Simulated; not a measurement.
# Be3CdS2: a trial structure relaxed

Aim: relax a trial structure of Be3CdS2 and see where it ends.

Method: DFT PBE, scalar-relativistic, plane waves, PAW.

1 further run of the same task is left out (it didn't finish).

## 1. Starting point

Symmetry: P4/mmm, No. 123, tetragonal system. Conventional cell: a = 5.901 Å, b = 5.901 Å, c = 5.247 Å, α = 90.00°, β = 90.00°, γ = 90.00°. Around Be (site symmetry 4mm) lie 1 Be at 1.60 Å and 1 Cd at 1.83 Å. Be (site symmetry 4/mmm) is surrounded by 8 S at 3.95 Å and 8 Be at 4.25 Å. Cd (site symmetry 4/mmm) has 2 Be at 1.83 Å as nearest neighbours. S (site symmetry mmm) has 2 Cd at 2.95 Å and 8 Be at 3.47 to 3.95 Å as nearest neighbours.

Structure file:

```cif
data_structure
_symmetry_space_group_name_H-M 'P 1'
_symmetry_Int_Tables_number 1
_cell_length_a 5.9009
_cell_length_b 5.9009
_cell_length_c 5.2472
_cell_angle_alpha 90.000
_cell_angle_beta 90.000
_cell_angle_gamma 90.000
_cell_volume 182.71
loop_
_atom_site_label
_atom_site_type_symbol
_atom_site_fract_x
_atom_site_fract_y
_atom_site_fract_z
_atom_site_occupancy
Be1 Be 0.00000 0.00000 0.84794 1
Be2 Be 0.00000 0.00000 0.15206 1
Be3 Be 0.50000 0.50000 0.00000 1
Cd1 Cd 0.00000 0.00000 0.50000 1
S1 S 0.00000 0.50000 0.50000 1
S2 S 0.50000 0.00000 0.50000 1
```

Recipe of the guess: random cell by space group and Wyckoff sites (P4/mmm, No. 123). Lengths come from tabulated atomic sizes and are only a guess.

## 2. The guess as it stands, on a coarse mesh

Contents of input.yaml:

```yaml
crystal:
  lattice:
    - [5.90086948, 0.0, 0.0]
    - [0.0, 5.90086948, 0.0]
    - [0.0, 0.0, 5.24716373]
  atoms:
    - { symbol: Be, position: [0.0, 0.0, 0.84794022] }
    - { symbol: Be, position: [0.0, 0.0, 0.15205978] }
    - { symbol: Be, position: [0.5, 0.5, 0.0] }
    - { symbol: Cd, position: [0.0, 0.0, 0.5] }
    - { symbol: S, position: [0.0, 0.5, 0.5] }
    - { symbol: S, position: [0.5, 0.0, 0.5] }
basis:
  ecutwfc: 420
kpoints:
  mp_grid: { grid: [4, 4, 4] }
hamiltonian:
  xc: pbe
scf:
  occupations: { method: gaussian, width: 0.1 }
  lower_state_search: "off"
output:
  forces: true
  stress: true
  eigenvalues: true
```

The run is started by

```bash
dft run input.yaml --threads 1 --pin off --max-ram 2560MiB --backend cpu --events-out ev --progress --plain --runs-dir out
```

Standard output (excerpt; [...] marks lines left out):

```text
[...]
SCF converged after 9 iterations
Free energy (F): -10321.700282 eV
[...]
E sigma→0 (E₀):  -10321.682950 eV
Entropy (-TS):   -0.034663 eV (-5.777 meV/atom)
Fermi energy:    1.080749 eV
[...]
--- Forces (eV/Å), atoms counted from 1 ---
  atom   1  Be     0.00000000     0.00000000    -0.33802354
  atom   2  Be     0.00000000     0.00000000     0.33802354
  atom   3  Be     0.00000000     0.00000000     0.00000000
  atom   4  Cd    -0.00000000    -0.00000000     0.00000000
  atom   5  S      0.00000000    -0.00000000     0.00000000
  atom   6  S     -0.00000000    -0.00000000     0.00000000
[...]
--- Stress (GPa, compression-positive) ---
       -6.794262       0.000000       0.000000
        0.000000      -6.794262       0.000000
        0.000000       0.000000      30.430769
  P = ⅓ Tr σ = 5.6141 GPa (56.141 kbar)
--- Band table (eV; the first three rows and the last of 18) ---
  k-point 0: bands = ["-102.5891", "-64.2184", "-63.3566", "-63.3566", "-10.1183", "-9.9062", "-9.7916", "-8.8214", "-8.8214", "-7.8164", "-7.5619", "-2.9502", "-1.4425", "-1.4425", "-0.7114", "-0.4913", "0.4133", "0.6221", "0.6777", "0.6777", "1.8397", "2.6938", "2.6938", "4.7292", "4.7292"]
[...]
```

Wall time 4.8 s (1 thread of Intel Xeon at 2.70GHz, shared host); peak memory 0.44 GiB.

From the probe: pressure 5.6 GPa, largest force 0.34 eV/Å, gap on this mesh none (metal). A cheap, loose relaxation comes first.

## 3. Coarse relaxation

input.yaml: that of step 2 with these lines changed.

```diff
@@ -25 +25,6 @@
   eigenvalues: true
+relax:
+  adjacent_minimum: "off"
+  f_tol: 0.04
+  max_steps: 70
+  cell: { stress_tol: 0.4 }
```

The run is started by

```bash
dft run input.yaml --threads 1 --pin off --max-ram 2560MiB --backend cpu --events-out ev --progress --plain --runs-dir out
```

Standard output:

```text
Warning: RAYON_NUM_THREADS=1 ignored (pool sized by the plan → 1); use --threads N
Engine: dft, x86_64-unknown-linux-gnu
Pseudopotentials: kind: paw
Pseudopotential: Be, paw, valence charge 2, recommended cutoff 420 eV (normal), Be.paw
Pseudopotential: Cd, paw, valence charge 20, recommended cutoff 420 eV (normal), Cd.paw
Pseudopotential: S, paw, valence charge 6, recommended cutoff 420 eV (normal), S.paw
Functional definition: PBE
  parameter kappa = 0.804
  parameter beta = 0.06672455060314922
  exchange = pbe_x(kappa = kappa, mu = beta*pi^2/3)
  correlation = pbe_c(beta = beta)
Crystal: 6 atoms, lattice volume = 182.708 Å³
Basis set: ecut = 420 eV, 3573 PW (Γ), exchange–correlation on 80×80×72 points (8 copies of the dense FFT grid, shifted against one another)
Bands: 25, of which v1, the nominal top of the filled ones, is band 19 counted from 1 (18 counted from 0)
Symmetry: 16 space group operations
Space group: P4/mmm (ITA 123), of the structure as read, at distance tolerance 5.7e-5 Å
k-points: 18 of 64
Non-local potential: Be, projectors of the file, l = 0: 2, l = 1: 2, l = 2: 1
Non-local potential: Cd, projectors of the file, l = 0: 3, l = 1: 2, l = 2: 2, l = 3: 1
Non-local potential: S, projectors of the file, l = 0: 2, l = 1: 2, l = 2: 2
PAW form: soft (Blöchl's): semilocal exchange-correlation on the pseudo side does not see the compensation charge
PAW one-centre angular grid: Be, 110 points (default); XC on 64 Gauss nodes
PAW one-centre angular grid: Cd, 590 points (default); XC on 64 Gauss nodes
PAW one-centre angular grid: S, 110 points (default); XC on 64 Gauss nodes
Initial density: superposition of atomic densities (neutral atoms: chi_scale 0, normalization atom), corrected by the library's trained network
Initial wavefunctions: pseudopotential atomic-orbital guess
Functional: x = pbe(κ = 0.804, μ = 0.2195149727645171), c = pbe(β = 0.06672455060314922)
SCF iter   1: F=—  HF=-10321.845741 eV  |F-HF|=—  |Δ(HF+E_count)|=         —  Δρ=1.35e-2  dr2=9.58e-1  ethr=1.77e-3  ⟨swp⟩=7.5  Hψ=2363  notcnv=0
preconditioner: auto → LDOS  [metal: Δε(μ)=0.029 eV  Ē_g=7.114 eV  σ=0.100 eV  W_gap=0.16  n_scr=26 (ndim 8)  ℏωp=15.0 eV  f_vac=0.036  D(μ)=8.87/eV (n_scr^D=80)  β→1.0]
SCF iter   2: F=—  HF=-10321.755013 eV  |F-HF|=—  |Δ(HF+E_count)|=   9.07e-2  Δρ=9.96e-3  dr2=3.70e-1  ethr=1.77e-3  ⟨swp⟩=2.9  Hψ=967  notcnv=0  defer=20
SCF iter   3: F=—  HF=-10321.715562 eV  |F-HF|=—  |Δ(HF+E_count)|=   3.95e-2  Δρ=4.87e-3  dr2=9.26e-2  ethr=9.74e-4  ⟨swp⟩=2.1  Hψ=823  notcnv=0  defer=20
SCF iter   4: F=—  HF=-10321.704605 eV  |F-HF|=—  |Δ(HF+E_count)|=   1.10e-2  Δρ=2.73e-3  dr2=2.64e-2  ethr=2.44e-4  ⟨swp⟩=2.0  Hψ=654  notcnv=0  defer=20
SCF iter   5: F=—  HF=-10321.700333 eV  |F-HF|=—  |Δ(HF+E_count)|=   4.27e-3  Δρ=7.88e-4  dr2=3.86e-3  ethr=6.94e-5  ⟨swp⟩=2.0  Hψ=690  notcnv=0  defer=20
SCF iter   6: F=—  HF=-10321.699915 eV  |F-HF|=—  |Δ(HF+E_count)|=   4.17e-4  Δρ=1.89e-4  dr2=1.57e-4  ethr=1.02e-5  ⟨swp⟩=1.3  Hψ=436  notcnv=0  defer=20
SCF iter   7: F=—  HF=-10321.699935 eV  |F-HF|=—  |Δ(HF+E_count)|=   1.97e-5  Δρ=6.68e-5  dr2=1.78e-5  ethr=4.14e-7  ⟨swp⟩=1.9  Hψ=504  notcnv=0  defer=20
SCF iter   8: F=—  HF=-10321.700282 eV  |F-HF|=—  |Δ(HF+E_count)|=   3.47e-4  Δρ=1.22e-5  dr2=4.61e-7  ethr=4.69e-8  ⟨swp⟩=2.0  Hψ=531  notcnv=0  defer=20
SCF iter   9: F=-10321.700282 eV  HF=-10321.700282 eV  |F-HF|=3.91e-9  |Δ(HF+E_count)|=   1.75e-7  Δρ=2.82e-6  dr2=1.95e-8  ethr=2.63e-10  ⟨swp⟩=9.0  Hψ=1981  notcnv=0
SCF 1 converged in 9 iterations: F = -10321.700282 eV  dr2 = 1.95e-8
relax step   1: F+E_penalty+E_count = -10321.70028180 eV  Δ(F+E_penalty+E_count) = +0.000e0 eV  max|allowed force component| = 3.380e-1 eV/Å  Δτ_max = 0.0000 Å  P = +5.614 GPa  Ω = 182.708 Å³  (9 SCF iters, dr2 threshold 1.00e-7 eV, accepted)
Crystal: 6 atoms, lattice volume = 184.404 Å³
Basis set: ecut = 420 eV, 3631 PW (Γ), exchange–correlation on 80×80×72 points (8 copies of the dense FFT grid, shifted against one another)
Initial density: handed on by an earlier stage of this run
Initial wavefunctions: those handed on with the density
iter 1 solved again at ethr=5.18e-4 eV; its pass at ethr=3.10e-3 eV (dr2=1.97e-1 eV) is discarded
SCF iter   1: F=—  HF=-10323.465396 eV  |F-HF|=—  |Δ(HF+E_count)|=         —  Δρ=5.42e-3  dr2=1.98e-1  ethr=5.18e-4  ⟨swp⟩=1.0  Hψ=2553  notcnv=0
preconditioner: auto → LDOS  [metal: Δε(μ)=0.027 eV  Ē_g=7.307 eV  σ=0.100 eV  W_gap=0.15  n_scr=26 (ndim 8)  ℏωp=15.0 eV  f_vac=0.026  D(μ)=9.89/eV (n_scr^D=84)  β→1.0]
SCF iter   2: F=—  HF=-10323.436614 eV  |F-HF|=—  |Δ(HF+E_count)|=   2.88e-2  Δρ=2.95e-3  dr2=3.37e-2  ethr=5.18e-4  ⟨swp⟩=2.0  Hψ=553  notcnv=0
SCF iter   3: F=—  HF=-10323.436677 eV  |F-HF|=—  |Δ(HF+E_count)|=   6.35e-5  Δρ=1.78e-3  dr2=1.23e-2  ethr=8.86e-5  ⟨swp⟩=2.6  Hψ=775  notcnv=0
SCF iter   4: F=—  HF=-10323.435268 eV  |F-HF|=—  |Δ(HF+E_count)|=   1.41e-3  Δρ=1.08e-3  dr2=2.81e-3  ethr=3.23e-5  ⟨swp⟩=2.0  Hψ=561  notcnv=0  defer=1
SCF iter   5: F=—  HF=-10323.434785 eV  |F-HF|=—  |Δ(HF+E_count)|=   4.83e-4  Δρ=3.54e-4  dr2=3.81e-4  ethr=7.40e-6  ⟨swp⟩=2.7  Hψ=762  notcnv=0  defer=2
SCF iter   6: F=—  HF=-10323.435047 eV  |F-HF|=—  |Δ(HF+E_count)|=   2.62e-4  Δρ=9.26e-5  dr2=1.98e-5  ethr=1.00e-6  ⟨swp⟩=2.1  Hψ=672  notcnv=0  defer=2
SCF iter   7: F=—  HF=-10323.435051 eV  |F-HF|=—  |Δ(HF+E_count)|=   3.93e-6  Δρ=2.20e-5  dr2=1.08e-6  ethr=5.20e-8  ⟨swp⟩=1.4  Hψ=489  notcnv=0  defer=2
SCF iter   8: F=-10323.435052 eV  HF=-10323.435052 eV  |F-HF|=2.18e-9  |Δ(HF+E_count)|=   3.93e-7  Δρ=8.04e-6  dr2=8.51e-8  ethr=1.58e-9  ⟨swp⟩=7.0  Hψ=1778  notcnv=0
SCF 2 converged in 8 iterations: F = -10323.435052 eV  dr2 = 8.51e-8
relax step   2: F+E_penalty+E_count = -10323.43505181 eV  Δ(F+E_penalty+E_count) = -1.735e0 eV  max|allowed force component| = 3.339e-1 eV/Å  Δτ_max = 0.0102 Å  P = +3.394 GPa  Ω = 184.404 Å³  energy of the carried Pulay correction = -1.301e-4 eV  (8 SCF iters, dr2 threshold 6.00e-7 eV, accepted)
Crystal: 6 atoms, lattice volume = 184.523 Å³
Basis set: ecut = 420 eV, 3679 PW (Γ), exchange–correlation on 80×80×72 points (8 copies of the dense FFT grid, shifted against one another)
iter 1 solved again at ethr=6.77e-4 eV; its pass at ethr=3.10e-3 eV (dr2=2.57e-1 eV) is discarded
SCF iter   1: F=—  HF=-10324.835846 eV  |F-HF|=—  |Δ(HF+E_count)|=         —  Δρ=5.69e-3  dr2=2.57e-1  ethr=6.77e-4  ⟨swp⟩=1.0  Hψ=2526  notcnv=0
preconditioner: auto → LDOS  [metal: Δε(μ)=0.004 eV  Ē_g=7.232 eV  σ=0.100 eV  W_gap=0.02  n_scr=26 (ndim 8)  ℏωp=15.0 eV  f_vac=0.029  D(μ)=8.81/eV (n_scr^D=80)  β→1.0]
SCF iter   2: F=—  HF=-10324.804178 eV  |F-HF|=—  |Δ(HF+E_count)|=   3.17e-2  Δρ=2.93e-3  dr2=3.61e-2  ethr=6.77e-4  ⟨swp⟩=2.0  Hψ=531  notcnv=0
SCF iter   3: F=—  HF=-10324.800958 eV  |F-HF|=—  |Δ(HF+E_count)|=   3.22e-3  Δρ=1.65e-3  dr2=9.76e-3  ethr=9.50e-5  ⟨swp⟩=2.2  Hψ=661  notcnv=0  defer=3
SCF iter   4: F=—  HF=-10324.800041 eV  |F-HF|=—  |Δ(HF+E_count)|=   9.17e-4  Δρ=1.00e-3  dr2=1.99e-3  ethr=2.57e-5  ⟨swp⟩=2.4  Hψ=727  notcnv=0  defer=4
SCF iter   5: F=—  HF=-10324.799623 eV  |F-HF|=—  |Δ(HF+E_count)|=   4.18e-4  Δρ=2.74e-4  dr2=3.11e-4  ethr=5.23e-6  ⟨swp⟩=2.3  Hψ=664  notcnv=0  defer=4
SCF iter   6: F=—  HF=-10324.800006 eV  |F-HF|=—  |Δ(HF+E_count)|=   3.83e-4  Δρ=6.46e-5  dr2=1.05e-5  ethr=8.17e-7  ⟨swp⟩=1.3  Hψ=513  notcnv=0  defer=4
SCF iter   7: F=—  HF=-10324.800007 eV  |F-HF|=—  |Δ(HF+E_count)|=   5.69e-7  Δρ=2.47e-5  dr2=6.91e-7  ethr=2.77e-8  ⟨swp⟩=1.6  Hψ=550  notcnv=0  defer=4
SCF iter   8: F=-10324.800007 eV  HF=-10324.800007 eV  |F-HF|=2.15e-8  |Δ(HF+E_count)|=   5.07e-7  Δρ=4.03e-6  dr2=4.33e-8  ethr=1.58e-9  ⟨swp⟩=7.4  Hψ=1785  notcnv=0
SCF 3 converged in 8 iterations: F = -10324.800007 eV  dr2 = 4.33e-8
relax step   3: F+E_penalty+E_count = -10324.80000722 eV  Δ(F+E_penalty+E_count) = -1.365e0 eV  max|allowed force component| = 3.023e-2 eV/Å  Δτ_max = 0.0059 Å  P = +1.503 GPa  Ω = 184.523 Å³  energy of the carried Pulay correction = -1.392e-4 eV  (8 SCF iters, dr2 threshold 6.00e-7 eV, accepted)
[... from here on, the SCF cycles and remarks between the steps are left out ...]
relax step   4: F+E_penalty+E_count = -10325.99475975 eV  Δ(F+E_penalty+E_count) = -1.195e0 eV  max|allowed force component| = 1.109e-1 eV/Å  Δτ_max = 0.0015 Å  P = +0.089 GPa  Ω = 180.164 Å³  energy of the carried Pulay correction = +1.974e-4 eV  (7 SCF iters, dr2 threshold 6.00e-7 eV, accepted)
relax step   5: F+E_penalty+E_count = -10327.06484389 eV  Δ(F+E_penalty+E_count) = -1.070e0 eV  max|allowed force component| = 6.304e-2 eV/Å  Δτ_max = 0.0036 Å  P = -0.375 GPa  Ω = 168.988 Å³  energy of the carried Pulay correction = +1.098e-3 eV  (7 SCF iters, dr2 threshold 6.00e-7 eV, accepted)
relax step   6: F+E_penalty+E_count = -10327.51895312 eV  Δ(F+E_penalty+E_count) = -4.541e-1 eV  max|allowed force component| = 7.958e-2 eV/Å  Δτ_max = 0.0033 Å  P = +0.978 GPa  Ω = 156.023 Å³  energy of the carried Pulay correction = +2.219e-3 eV  (7 SCF iters, dr2 threshold 6.00e-7 eV, accepted)
relax step   7: F+E_penalty+E_count = -10327.54534242 eV  Δ(F+E_penalty+E_count) = -2.639e-2 eV  max|allowed force component| = 1.307e-2 eV/Å  Δτ_max = 0.0034 Å  P = +0.620 GPa  Ω = 157.131 Å³  energy of the carried Pulay correction = +2.119e-3 eV  (6 SCF iters, dr2 threshold 6.00e-7 eV, accepted)
relax step   8: F+E_penalty+E_count = -10327.55138368 eV  Δ(F+E_penalty+E_count) = -6.041e-3 eV  max|allowed force component| = 1.140e-2 eV/Å  Δτ_max = 0.0010 Å  P = -0.019 GPa  Ω = 159.872 Å³  energy of the carried Pulay correction = +1.877e-3 eV  (6 SCF iters, dr2 threshold 6.00e-7 eV, accepted)
relax step   9: F+E_penalty+E_count = -10327.61166647 eV  Δ(F+E_penalty+E_count) = -6.028e-2 eV  max|allowed force component| = 7.630e-3 eV/Å  Δτ_max = 0.0000 Å  P = +0.477 GPa  Ω = 159.872 Å³  stress off target by 1.37e0 GPa  SCF on the basis re-selected at this cell (its energy is not comparable with the rows above)  (7 SCF iters)
relax step  10: F+E_penalty+E_count = -10327.62044743 eV  Δ(F+E_penalty+E_count) = -8.781e-3 eV  max|allowed force component| = 9.760e-5 eV/Å  Δτ_max = 0.0009 Å  P = +0.125 GPa  Ω = 161.768 Å³  energy of the carried Pulay correction = -1.813e-4 eV  (6 SCF iters, dr2 threshold 6.00e-7 eV, accepted)
iter 1 solved again at ethr=4.20e-6 eV; its pass at ethr=3.10e-3 eV (dr2=1.60e-3 eV) is discarded
SCF iter   1: F=—  HF=-10327.620446 eV  |F-HF|=—  |Δ(HF+E_count)|=         —  Δρ=1.67e-5  dr2=2.42e-7  ethr=4.20e-6  ⟨swp⟩=2.2  Hψ=3044  notcnv=0
eigensolver tolerance schedule: the retry pair's looser diagonalisation over-reported the residual by 6591.55 of it (diagonalisation noise at an unbounded share of the residual, at the tolerance the schedule requests for it); recorded, not acted on — ethr = c·dr2/N_el stays at c = 1.0e-1
preconditioner: auto → Kerker (q_TF=auto, 2.143 Å⁻¹)  [metal: Δε(μ)=0.072 eV  Ē_g=7.644 eV  σ=0.100 eV  W_gap=0.38  n_scr=28 (ndim 8)  ℏωp=16.0 eV  f_vac=0.005  D(μ)=5.38/eV (n_scr^D=36)]
SCF iter   2: F=—  HF=-10327.620628 eV  |F-HF|=—  |Δ(HF+E_count)|=   1.82e-4  Δρ=9.32e-6  dr2=1.20e-7  ethr=6.37e-10  ⟨swp⟩=3.1  Hψ=979  notcnv=0
SCF iter   3: F=—  HF=-10327.620629 eV  |F-HF|=—  |Δ(HF+E_count)|=   1.06e-7  Δρ=3.86e-6  dr2=5.39e-8  ethr=3.17e-10  ⟨swp⟩=1.4  Hψ=460  notcnv=0
SCF iter   4: F=—  HF=-10327.620629 eV  |F-HF|=—  |Δ(HF+E_count)|=   3.49e-8  Δρ=1.81e-6  dr2=1.24e-8  ethr=1.42e-10  ⟨swp⟩=2.1  Hψ=554  notcnv=0
iter 5 did not close the SCF: its close was put off for the readings that it lacked (scf_convergence_deferred on its scf_iter line)
SCF iter   5: F=-10327.620629 eV  HF=-10327.620629 eV  |F-HF|=6.69e-10  |Δ(HF+E_count)|=   6.92e-9  Δρ=8.27e-7  dr2=1.59e-9  ethr=3.26e-11  ⟨swp⟩=2.0  Hψ=673  notcnv=0
SCF iter   6: F=-10327.620629 eV  HF=-10327.620629 eV  |F-HF|=3.64e-12  |Δ(HF+E_count)|=  2.07e-10  Δρ=1.52e-7  dr2=9.15e-11  ethr=4.19e-12  ⟨swp⟩=2.7  Hψ=1578  notcnv=0
SCF 11 converged in 6 iterations: F = -10327.620629 eV  dr2 = 9.15e-11
relax step  11: F+E_penalty+E_count = -10327.62062862 eV  Δ(F+E_penalty+E_count) = -1.812e-4 eV  max|allowed force component| = 9.918e-5 eV/Å  Δτ_max = 0.0000 Å  P = +0.125 GPa  Ω = 161.768 Å³  stress off target by 3.33e-1 GPa  SCF on the basis re-selected at this cell (its energy is not comparable with the rows above)  (6 SCF iters)
basis re-selected at this cell: Δ(F+E_penalty+E_count) = -1.812e-4 eV, ΔP = -0.000 GPa vs the last step (what re-selecting the basis moved, of the pressure what is left beyond the Pulay correction that the steps carried, after the strain that the cell walked since its last selection, with what the two solves' SCF thresholds leave and, on support functions, any second-order correction that the steps lacked; it is no measure of the basis error at this ecutwfc). This SCF's stress stands 3.33e-1 GPa from its target on what of the cell is left free (relax.cell.stress_tol is 4.00e-1 GPa) and its largest allowed force component is 9.92e-5 eV/Å (relax.f_tol is 4.00e-2 eV/Å): within both
SCF converged after 6 iterations
Free energy (F): -10327.620629 eV
Harris-Foulkes:  -10327.620629 eV  (|F-HF|=3.64e-12)
Internal energy: -10327.593702 eV  (E = F + TS)
E sigma→0 (E₀):  -10327.607165 eV
Entropy (-TS):   -0.026927 eV (-4.488 meV/atom)
Fermi energy:    2.481164 eV
--- Per-component energies (eV) ---
  E_band       = -668.043796
  E_kinetic    = 751.665465
  E_local      = -6364.223704  (includes V_loc(G=0)·N_el)
  E_nonlocal   = 107.138607
  E_hartree    = 2914.324704
  E_xc         = -417.275098
  E_vxc        = -441.888942  (∫ρ·V_xc dr)
  E_paw        = -5459.441068  (= ΣΔE_a)
  E_vpaw       = -549.384228  (= ΣTr[D̂ρ^β])
  E_aug_tail   = 0.000016  (compensation charges beyond the density's cutoff)
  E_ewald      = -1859.782623
  E_smearing   = -0.026927  (= −TS)
  E_closure    = 0.000000  (closes the sum)
  Σ components = -10327.620629   (vs F -10327.620629, Δ=0.00e0)
--- Forces (eV/Å), atoms counted from 1 ---
  atom   1  Be    -0.00000000     0.00000000     0.00009918
  atom   2  Be     0.00000000     0.00000000    -0.00009918
  atom   3  Be    -0.00000000    -0.00000000    -0.00000000
  atom   4  Cd    -0.00000000     0.00000000     0.00000000
  atom   5  S     -0.00000000     0.00000000     0.00000000
  atom   6  S      0.00000000    -0.00000000    -0.00000000
  max |Σ_I F_I| component: 1.36e-20 eV/Å
--- Stress (GPa, compression-positive) ---
        0.020616      -0.000000      -0.000000
       -0.000000       0.020616      -0.000000
       -0.000000      -0.000000       0.332840
  P = ⅓ Tr σ = 0.1247 GPa (1.247 kbar)
--- Band table (eV; the first three rows and the last of 18) ---
  k-point 0: bands = ["-100.4150", "-61.6138", "-61.3881", "-61.3881", "-10.2736", "-9.6025", "-6.6816", "-6.3539", "-6.3539", "-6.1628", "-5.0410", "-1.4560", "-1.2712", "-1.2712", "-1.1483", "1.4259", "1.4697", "2.0501", "2.0501", "2.4989", "3.6242", "3.6897", "3.6897", "5.5849", "6.6504"]
  k-point 1: bands = ["-100.4150", "-61.6138", "-61.3881", "-61.3881", "-10.2723", "-9.6023", "-6.6770", "-6.3547", "-6.3547", "-6.1628", "-5.0408", "-2.0131", "-1.2581", "-1.2581", "-0.3149", "1.3011", "1.4488", "2.0544", "2.0544", "2.3675", "3.5499", "3.5499", "3.9196", "4.9903", "6.9763"]
  k-point 2: bands = ["-100.4150", "-61.6138", "-61.3881", "-61.3881", "-10.2710", "-9.6022", "-6.6724", "-6.3555", "-6.3555", "-6.1628", "-5.0406", "-2.2592", "-1.2448", "-1.2448", "0.4758", "0.8722", "1.4283", "2.0589", "2.0589", "2.3718", "3.4260", "3.4260", "4.2245", "4.3841", "7.0771"]
  k-point 17: bands = ["-100.4150", "-61.6138", "-61.3881", "-61.3881", "-9.2827", "-9.2827", "-6.9695", "-6.9405", "-6.4100", "-6.4100", "-6.2730", "-4.1043", "-0.8202", "0.1484", "0.6260", "0.6260", "1.4356", "2.3137", "3.0124", "3.2367", "3.2367", "3.2531", "4.6924", "5.6811", "5.7503"]
--- Relaxed structure (9 steps of the walk, 9 accepted, 2 SCFs on fresh bases) ---
  F+E_penalty+E_count = -10327.62062862 eV   max|allowed force component| = 9.918e-5 eV/Å   (the final SCF, on the basis selected at the relaxed cell)
  cell:  # Å, volume = 161.7683 Å³
    - [4.910592182205679, -3.8303552983335025e-33, 0.0]
    - [-3.8303552983335025e-33, 4.910592182205679, 0.0]
    - [0.0, 0.0, 6.708503625451175]
  atoms:
    - { symbol: Be, position: [4.241315675288809e-34, 6.640896477159893e-36, 0.849149562262397] }
    - { symbol: Be, position: [1.965495525893784e-34, 1.369620986176859e-34, 0.1508504377376033] }
    - { symbol: Be, position: [0.49999999999999994, 0.49999999999999994, -6.887544257397031e-21] }
    - { symbol: Cd, position: [4.196494106224883e-35, 2.189218237731072e-35, 0.5] }
    - { symbol: S, position: [-1.0660083096400353e-33, 0.49999999999999994, 0.5] }
    - { symbol: S, position: [0.49999999999999994, 2.9316626284032204e-36, 0.5] }
```

It took 51 s on 1 thread of Intel Xeon at 2.70GHz, shared host; peak memory 0.46 GiB.

Relaxation path:

```csv
step,energy from step 1 (eV/cell),largest force component (eV/Å),pressure (GPa),volume (Å³)
1,0.0000,0.3380,5.61,182.71
2,-1.7348,0.3339,3.39,184.40
3,-3.0997,0.0302,1.50,184.52
4,-4.2945,0.1109,0.09,180.16
5,-5.3646,0.0630,-0.37,168.99
6,-5.8187,0.0796,0.98,156.02
7,-5.8451,0.0131,0.62,157.13
8,-5.8511,0.0114,-0.02,159.87
9,-5.9114,0.0076,0.48,159.87
10,-5.9202,0.0001,0.12,161.77
11,-5.9203,0.0001,0.12,161.77
```

Step 1 is the start. Steps 9, 11 each repeat the geometry before them on a plane-wave basis chosen anew, so the energy can jump there without any move.

|  | before | after | change |
| --- | --- | --- | --- |
| a (Å) | 5.901 | 4.911 | -16.8 % |
| b (Å) | 5.901 | 4.911 | -16.8 % |
| c (Å) | 5.247 | 6.709 | +27.9 % |
| volume (Å³/atom) | 30.45 | 26.96 | -11.5 % |
| shortest distance (Å) | 1.596 | 2.024 | +26.8 % |
| space group (0.01 Å) | P4/mmm | P4/mmm | same |

The run keeps the 16 symmetry operations of the start, so it could not have lowered the symmetry.

[end of part 1 of 2]
